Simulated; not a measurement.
BH₄P, SMILES BP: the interaction energy of a dimer with the counterpoise correction, run with an electronic-structure code through its Python package.

`run_dimer.py`
```python
import dft as az

FIRST = [
    ("B", (-0.8611, -0.003, -0.0633)),
    ("P", (0.9719, 0.1312, -0.6482)),
    ("H", (-1.5925, 0.9141, -0.2008)),
    ("H", (-1.2521, -0.9994, 0.4362)),
    ("H", (1.3863, -1.0746, 0.0482)),
    ("H", (1.3475, 1.0318, 0.4279)),
]
SECOND = [
    ("B", (3.7656, -1.6348, -3.6799)),
    ("P", (2.9119, -0.1563, -2.7827)),
    ("H", (3.7038, -2.72, -3.2179)),
    ("H", (4.3538, -1.4559, -4.6885)),
    ("H", (3.5836, 0.8491, -3.5881)),
    ("H", (3.8867, -0.1251, -1.7061)),
]

def energy(atoms, ghosts=()):
    molecule = az.Crystal.molecule()
    for symbol, xyz in atoms:
        molecule = molecule.atom(symbol, xyz)
    calc = (
        molecule.calculation()
        .basis(gaussian="def2-SVP")
        .functional("pbe0")
    )
    deck = calc.input()
    if ghosts:
        deck = deck.set(az.key.basis.gaussian.ghost_atoms, [{"symbol": s, "position_ang": list(xyz)} for s, xyz in ghosts])
    return az.Session.from_dict(deck).plan().execute().report["free_energy_ev"]


def main() -> None:
    both = energy(FIRST + SECOND)
    alone = energy(FIRST) + energy(SECOND)
    ghosted = energy(FIRST, SECOND) + energy(SECOND, FIRST)
    print(f"dimer {both:.6f} eV")
    print(f"interaction, uncorrected   {(both - alone):8.3f} eV")
    print(f"interaction, counterpoise  {(both - ghosted):8.3f} eV")
    print(f"basis-set superposition    {(alone - ghosted):8.3f} eV")


if __name__ == "__main__":
    main()
```

How large is the interaction at this pose, and how much of it is basis-set superposition?

Uncorrected it is 0.472 eV, with the counterpoise correction 0.519 eV; the difference, 0.047 eV, is the superposition error. In this basis both values are repulsive.

The run itself:

```console
$ python run_dimer.py
dimer -20041.652408 eV
interaction, uncorrected      0.472 eV
interaction, counterpoise     0.519 eV
basis-set superposition       0.046 eV
```

Total energies depend on the basis set; only differences at equal settings carry meaning. The dimer is a generated trial pose of unrelaxed monomers, not a minimum, so the figure is no binding energy, and the basis set is small. This level lacks the dispersion part of the attraction (electrostatics and induction are there), which can decide the sign where the interaction is weak. Hardware and time: 8.8 s on 1 thread of Arm Neoverse V1 (shared host), peak memory 0.24 GiB.
